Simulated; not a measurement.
# GaN: properties of a relaxed candidate, part 3 of 3

This session takes a relaxed cell of GaN and sets out to see whether it has a gap, which orbitals make up the states near it and how charge is shared, tighten the relaxation, test it by its phonons and get the carriers' masses.

DFT PBE, scalar-relativistic, plane waves, PAW. The steps go on from the part before.

**6. Zone-centre modes**

Input file input.yaml:

```yaml
crystal:
  lattice:
    - [5.5350054719, 0.0, 0.0]
    - [0.0, 5.5350054719, 0.0]
    - [0.0, 0.0, 3.2140692232]
  atoms:
    - { symbol: Ga, position: [0.6794195871, 0.6794195871, 0.0] }
    - { symbol: Ga, position: [0.1794195871, 0.8205804129, 0.5] }
    - { symbol: Ga, position: [0.8205804129, 0.1794195871, 0.5] }
    - { symbol: Ga, position: [0.3205804129, 0.3205804129, 0.0] }
    - { symbol: "N", position: [0.8178035663, 0.8178035663, 0.5] }
    - { symbol: "N", position: [0.1821964337, 0.1821964337, 0.5] }
    - { symbol: "N", position: [0.6821964337, 0.3178035663, 0.0] }
    - { symbol: "N", position: [0.3178035663, 0.6821964337, 0.0] }
basis:
  ecutwfc: 420
kpoints:
  mp_grid: { grid: [6, 6, 8] }
hamiltonian:
  xc: pbe
scf:
  occupations: { method: fixed }
output:
  eigenvalues: true
phonons:
  method: dfpt
  dielectric: true
  rigid_motions: translations
  eigenvectors: true
```

Started as:

```
$ dft run input.yaml --threads 1 --pin off --max-ram 2560MiB --backend cpu --events-out ev --progress --plain --runs-dir out
```

Standard output:

```text
Warning: RAYON_NUM_THREADS=1 ignored (pool sized by the plan → 1); use --threads N
Engine: dft, aarch64-unknown-linux-gnu
Pseudopotentials: kind: paw
Pseudopotential: Ga, paw, valence charge 13, recommended cutoff 420 eV (normal), Ga.paw
Pseudopotential: N, paw, valence charge 5, recommended cutoff 420 eV (normal), N.paw
Functional definition: PBE
  parameter kappa = 0.804
  parameter beta = 0.06672455060314922
  exchange = pbe_x(kappa = kappa, mu = beta*pi^2/3)
  correlation = pbe_c(beta = beta)
Crystal: 8 atoms, lattice volume = 98.467 Å³
Basis set: ecut = 420 eV, 1951 PW (Γ), exchange–correlation on 80×80×48 points (8 copies of the dense FFT grid, shifted against one another)
Bands: 44, of which v1, the nominal top of the filled ones, is band 36 counted from 1 (35 counted from 0)
Symmetry: 16 space group operations
k-points: 148 of 288 (irreducible under 1 space group operation, time reversal used)
Non-local potential: Ga, projectors of the file, l = 0: 2, l = 1: 2, l = 2: 3, l = 3: 1
Non-local potential: N, projectors of the file, l = 0: 2, l = 1: 2, l = 2: 1
PAW form: soft (Blöchl's): semilocal exchange-correlation on the pseudo side does not see the compensation charge
PAW one-centre angular grid: Ga, 590 points (default); XC on 64 Gauss nodes
PAW one-centre angular grid: N, 110 points (default); XC on 64 Gauss nodes
Initial density: superposition of atomic densities (neutral atoms: chi_scale 0, normalization atom), corrected by the library's trained network
Initial wavefunctions: pseudopotential atomic-orbital guess
Functional: x = pbe(κ = 0.804, μ = 0.2195149727645171), c = pbe(β = 0.06672455060314922)
SCF iter   1: F=—  HF=-16671.299150 eV  |F-HF|=—  |Δ(HF+E_count)|=         —  Δρ=1.29e-3  dr2=7.99e-4  ethr=1.77e-3  ⟨swp⟩=5.0  Hψ=20386  notcnv=0  defer=855
preconditioner: auto → Resta (q_TF=auto, 2.590 Å⁻¹)  ε∞=4.8  [insulator: Δε(μ)=1.729 eV  Ē_g=16.299 eV  n_scr=38 (ndim 8)  ℏωp=31.8 eV  f_vac=0.029  ε∞_Penn≈4.8]
SCF iter   2: F=—  HF=-16671.299922 eV  |F-HF|=—  |Δ(HF+E_count)|=   7.72e-4  Δρ=6.95e-4  dr2=2.16e-4  ethr=1.11e-6  ⟨swp⟩=2.0  Hψ=13331  notcnv=0  defer=882
SCF iter   3: F=—  HF=-16671.300168 eV  |F-HF|=—  |Δ(HF+E_count)|=   2.46e-4  Δρ=2.36e-4  dr2=4.65e-5  ethr=3.00e-7  ⟨swp⟩=2.0  Hψ=11356  notcnv=0  defer=858
SCF iter   4: F=—  HF=-16671.300199 eV  |F-HF|=—  |Δ(HF+E_count)|=   3.05e-5  Δρ=7.56e-5  dr2=7.14e-6  ethr=6.46e-8  ⟨swp⟩=2.0  Hψ=11150  notcnv=0  defer=538
SCF iter   5: F=—  HF=-16671.300209 eV  |F-HF|=—  |Δ(HF+E_count)|=   1.02e-5  Δρ=3.19e-5  dr2=1.08e-6  ethr=9.92e-9  ⟨swp⟩=2.0  Hψ=9793  notcnv=0  defer=468
SCF iter   6: F=—  HF=-16671.300211 eV  |F-HF|=—  |Δ(HF+E_count)|=   2.40e-6  Δρ=5.35e-6  dr2=2.64e-8  ethr=1.50e-9  ⟨swp⟩=2.0  Hψ=10944  notcnv=0  defer=464
SCF iter   7: F=—  HF=-16671.300211 eV  |F-HF|=—  |Δ(HF+E_count)|=   2.03e-8  Δρ=9.86e-7  dr2=1.07e-9  ethr=3.67e-11  ⟨swp⟩=2.0  Hψ=10755  notcnv=0  defer=464
SCF iter   8: F=—  HF=-16671.300211 eV  |F-HF|=—  |Δ(HF+E_count)|=  5.17e-10  Δρ=3.09e-7  dr2=1.29e-10  ethr=1.49e-12  ⟨swp⟩=2.0  Hψ=11374  notcnv=0  defer=464
SCF iter   9: F=-16671.300211 eV  HF=-16671.300211 eV  |F-HF|=3.64e-12  |Δ(HF+E_count)|=  6.18e-11  Δρ=1.38e-7  dr2=1.49e-11  ethr=1.00e-12  ⟨swp⟩=11.5  Hψ=35714  notcnv=0
SCF 1 converged in 9 iterations: F = -16671.300211 eV  dr2 = 1.49e-11
DFPT response loops at Γ: preconditioner auto → Resta (q_TF=auto, 2.590 Å⁻¹)  ε∞=5.9 (no band partly filled); β = 1.00, the filter's whole step (`scf.mixing.beta` (0.50) is not read by the response loops at its default; to damp them type it under 1.00, their step now; it binds the ground state too); Broyden in place of MSR1
the run's response loops start from zero, take more passes and end by a threshold: the memory limit or budget leaves too little room for the subspace of the ground state's own states beside the solves, or none could be made (phonons.method)
WARN: field response: the 6×6×8 k-mesh looks too coarse for the field response at k = (0.0000, 0.0000, 0.0000), direct gap 1.738 eV: take ε∞, Z* and everything formed from them as unconverged in the mesh. The response there varies over an interband length of 2.49 Å as this mesh's differences read it, which a coarse mesh reads short; the mesh's real-space period, 25.7 Å, is under 14 times that, 34.8 Å: for the points inside a basis there was no room: the run's memory limit does not hold the making of the basis; else type a denser kpoints.mp_grid, and compare
```

It took 6.6 min on 1 thread of Arm Neoverse V1, shared host.

The run hit its time limit, so its numbers aren't used.

**7. Band edges anywhere in the zone**

Input file input.yaml:

```yaml
crystal:
  lattice:
    - [5.5349382994, 0.0, 0.0]
    - [0.0, 5.5349382994, 0.0]
    - [0.0, 0.0, 3.2141444966]
  atoms:
    - { symbol: Ga, position: [0.6794024823, 0.6794024823, 0.0] }
    - { symbol: Ga, position: [0.1794024823, 0.8205975177, 0.5] }
    - { symbol: Ga, position: [0.8205975177, 0.1794024823, 0.5] }
    - { symbol: Ga, position: [0.3205975177, 0.3205975177, 0.0] }
    - { symbol: "N", position: [0.8178022195, 0.8178022195, 0.5] }
    - { symbol: "N", position: [0.1821977805, 0.1821977805, 0.5] }
    - { symbol: "N", position: [0.6821977805, 0.3178022195, 0.0] }
    - { symbol: "N", position: [0.3178022195, 0.6821977805, 0.0] }
basis:
  ecutwfc: 420
kpoints:
  mp_grid: { grid: [6, 6, 8] }
  band_path: { path: [VBM, CBM], npoints: 2 }
hamiltonian:
  xc: pbe
scf:
  occupations: { method: gaussian, width: 0.02 }
output:
  forces: false
  stress: false
  eigenvalues: true
checkpoint:
  read: start.run
  write: ck
  compress: false
  write_wavefunctions: false
  write_every: 100000
```

Started as:

```
$ dft run input.yaml --threads 1 --pin off --max-ram 2560MiB --backend cpu --events-out ev --progress --plain --runs-dir out
```

Standard output (excerpt; [...] marks lines left out):

```text
Warning: checkpoint.read: basis.xc_grid differs: saved 2, current 1 (points along each axis for each point of the dense box; where the key is left out runs that use forces, runs that use the stress, dielectric runs by a finite field, finite-displacement phonons, runs of [...]
Warning: RAYON_NUM_THREADS=1 ignored (pool sized by the plan → 1); use --threads N
[...]
Pseudopotentials: kind: paw
Pseudopotential: Ga, paw, valence charge 13, recommended cutoff 420 eV (normal), Ga.paw
Pseudopotential: N, paw, valence charge 5, recommended cutoff 420 eV (normal), N.paw
Functional definition: PBE
[...]
NSCF: frozen V_eff on 40 k-points
NSCF: frozen V_eff on 40 k-points
NSCF: frozen V_eff on 40 k-points
NSCF: frozen V_eff on 14 k-points
NSCF: frozen V_eff on 5 k-points
NSCF: frozen V_eff on 14 k-points
NSCF: frozen V_eff on 6 k-points
NSCF: frozen V_eff on 14 k-points
NSCF: frozen V_eff on 9 k-points
NSCF: frozen V_eff on 16 k-points
NSCF: frozen V_eff on 11 k-points
NSCF: frozen V_eff on 3 k-points
SCF converged after 2 iterations
Free energy (F): -16671.300189 eV
[...]
E sigma→0 (E₀):  -16671.300189 eV
Fermi energy:    9.449027 eV
[...]
--- Band table (eV; the first three rows and the last of 50) ---
[...]
```

Wall time 27 s (1 thread of Arm Neoverse V1, shared host); peak memory 0.41 GiB.

start.run is the saved state of the run that this one goes on from.

**8. Levels beside the edges**

Changes to input.yaml since step 7:

```diff
@@ -18,3 +18,2 @@
   mp_grid: { grid: [6, 6, 8] }
-  band_path: { path: [VBM, CBM], npoints: 2 }
 hamiltonian:
@@ -27,2 +26,35 @@
   eigenvalues: true
+  eigenstates:
+    kpoints:
+      - [-0.0625, -0.0625, 0.0]
+      - [-0.044881744, -0.0625, 0.0]
+      - [-0.080118256, -0.0625, 0.0]
+      - [-0.0625, -0.044881744, 0.0]
+      - [-0.0625, -0.080118256, 0.0]
+      - [-0.0625, -0.0625, 0.01023094]
+      - [-0.0625, -0.0625, -0.01023094]
+      - [-0.050042012, -0.050042012, 0.0]
+      - [-0.074957988, -0.074957988, 0.0]
+      - [-0.050042012, -0.0625, 0.007234367]
+      - [-0.074957988, -0.0625, -0.007234367]
+      - [-0.0625, -0.050042012, 0.007234367]
+      - [-0.0625, -0.074957988, -0.007234367]
+      - [-0.052328095, -0.052328095, 0.005906836]
+      - [-0.072671905, -0.072671905, -0.005906836]
+      - [0.0, 0.0, 0.0]
+      - [0.017618256, 0.0, 0.0]
+      - [-0.017618256, 0.0, 0.0]
+      - [0.0, 0.017618256, 0.0]
+      - [0.0, -0.017618256, 0.0]
+      - [0.0, 0.0, 0.01023094]
+      - [0.0, 0.0, -0.01023094]
+      - [0.012457988, 0.012457988, 0.0]
+      - [-0.012457988, -0.012457988, 0.0]
+      - [0.012457988, 0.0, 0.007234367]
+      - [-0.012457988, 0.0, -0.007234367]
+      - [0.0, 0.012457988, 0.007234367]
+      - [0.0, -0.012457988, -0.007234367]
+      - [0.010171905, 0.010171905, 0.005906836]
+      - [-0.010171905, -0.010171905, -0.005906836]
+    e_range: [-3.228221, 3.228221]
 checkpoint:
```

Started as:

```
$ dft run input.yaml --threads 1 --pin off --max-ram 2560MiB --backend cpu --events-out ev --progress --plain --runs-dir out
```

Standard output:

```text
[... 29 lines left out ...]
SCF 1 converged in 2 iterations: F = -16671.300189 eV  dr2 = 1.93e-8
NSCF: frozen V_eff on 30 k-points
SCF converged after 2 iterations
Free energy (F): -16671.300189 eV
Harris-Foulkes:  -16671.300189 eV  (|F-HF|=2.11e-8)
Internal energy: -16671.300189 eV  (E = F + TS)
E sigma→0 (E₀):  -16671.300189 eV
Fermi energy:    9.449027 eV
--- Per-component energies (eV) ---
  E_band       = -93.559024
  E_kinetic    = 983.818573
  E_local      = -8246.172900  (includes V_loc(G=0)·N_el)
  E_nonlocal   = 1897.583523
  E_hartree    = 3777.983811
  E_xc         = -513.190828
  E_vxc        = -533.827848  (∫ρ·V_xc dr)
  E_paw        = -8482.012892  (= ΣΔE_a)
  E_vpaw       = -1750.927928  (= ΣTr[D̂ρ^β])
  E_aug_tail   = 0.000039  (compensation charges beyond the density's cutoff)
  E_ewald      = -6089.309514
  E_smearing   = -0.000000  (= −TS)
  E_closure    = 0.000000  (closes the sum)
  Σ components = -16671.300189   (vs F -16671.300189, Δ=0.00e0)
--- Band table (eV; the first three rows and the last of 50) ---
  k-point 0: bands = ["-7.0769", "-6.3219", "-6.3219", "-6.1642", "-4.8839", "-4.8827", "-4.8326", "-4.8326", "-4.7679", "-4.7364", "-4.7364", "-4.7006", "-4.6499", "-4.6334", "-4.6198", "-4.5774", "-4.5415", "-4.5415", "-4.5397", "-4.5397", "-4.5182", "-3.2433", "-3.2433", "-3.2316", "1.6819", "3.5070", "3.8105", "3.8105", "6.0108", "6.0174", "7.5695", "7.5695", "8.4275", "8.4696", "8.5800", "8.5800", "10.3179", "13.1876", "13.1876", "13.5051", "15.6553", "16.7434", "17.6887", "17.7269"]
  k-point 1: bands = ["-6.9735", "-6.2930", "-6.2930", "-6.1665", "-4.8996", "-4.8329", "-4.8123", "-4.8123", "-4.7589", "-4.7360", "-4.7360", "-4.7071", "-4.6576", "-4.6269", "-4.5990", "-4.5831", "-4.5627", "-4.5627", "-4.5355", "-4.5225", "-4.5225", "-3.1643", "-3.1643", "-3.1424", "1.8229", "3.7023", "3.8773", "3.8773", "5.2943", "5.8740", "6.9509", "6.9509", "7.5013", "8.2989", "8.4604", "8.4604", "11.2074", "13.7760", "13.7760", "14.4482", "15.0279", "16.6810", "17.4496", "17.8502"]
  k-point 2: bands = ["-6.7193", "-6.2315", "-6.2315", "-6.1810", "-4.8892", "-4.7668", "-4.7668", "-4.7341", "-4.7317", "-4.7317", "-4.7274", "-4.7237", "-4.6561", "-4.6429", "-4.6000", "-4.5838", "-4.5838", "-4.5773", "-4.5011", "-4.5011", "-4.4747", "-3.0011", "-2.9434", "-2.9434", "2.2551", "3.8745", "3.8745", "4.0233", "4.2629", "5.2718", "6.0195", "6.0195", "6.1598", "7.8746", "8.0789", "8.0789", "12.5094", "14.1367", "14.8184", "14.8184", "15.7927", "16.5070", "17.0337", "17.4749"]
  k-point 49: bands = ["-6.2443", "-6.2443", "-6.1533", "-6.1533", "-4.7588", "-4.7588", "-4.7404", "-4.7404", "-4.7279", "-4.7279", "-4.6728", "-4.6728", "-4.6503", "-4.6503", "-4.6472", "-4.6472", "-4.5448", "-4.5448", "-4.4646", "-4.4646", "-3.4435", "-3.4435", "-2.7214", "-2.7214", "2.0528", "2.0528", "2.4755", "2.4755", "5.8182", "5.8182", "6.9168", "6.9168", "7.1270", "7.1270", "7.1979", "7.1979", "12.8702", "12.8702", "13.0626", "13.0626", "15.8103", "15.8103", "16.4917", "16.4917"]
```

Wall time 13 s (1 thread of Arm Neoverse V1, shared host); peak memory 0.41 GiB.

The search puts the valence top at k = (-0.062, -0.062, 0.000) and the conduction bottom at (0.000, 0.000, 0.000), 1.73 eV apart.

Effective masses from the curvature, by central differences over 0.02 1/Å, in electron masses along Cartesian directions (n/a: flat, of the wrong sign, or not an extremum):

| carrier | band | x | y | z | [110] | [101] | [011] | [111] |
| --- | --- | --- | --- | --- | --- | --- | --- | --- |
| hole | 36 | 0.65 | 0.65 | 2.01 | 1.55 | 0.98 | 0.98 | 1.68 |
| electron | 37 | 0.16 | 0.16 | 0.16 | 0.16 | 0.16 | 0.16 | 0.16 |

**9. Summary of results**

This closing draws on all 3 parts.

| quantity | value |
| --- | --- |
| gap | 1.73 eV, indirect on the path |
| Bader charges | Ga +1.56, N -1.56 e |
| gap over the zone | 1.73 eV, indirect |
| valence top, conduction bottom (fractional k) | (-0.062, -0.062, 0.000), (0.000, 0.000, 0.000) |
| hole masses | 0.65 to 2.01 m0 along the directions sampled |
| electron masses | 0.16 to 0.16 m0 along the directions sampled |

**Reading.** It has a gap of 1.73 eV, with the valence top between M and Γ and the conduction bottom at Γ on the path. Of the projected weight, the top eV of the valence band is N 2p (88 %), and the lowest eV of the conduction band Ga 4s (36 %) and N 2s (36 %). Bader charges reach 1.6 e, yet ELF peaks on the N–Ga line (0.85): the bond is polar, with a covalent part. Electron masses come out at 0.16 and hole masses at 0.65 to 2.01 m0. These cover the sampled directions only.
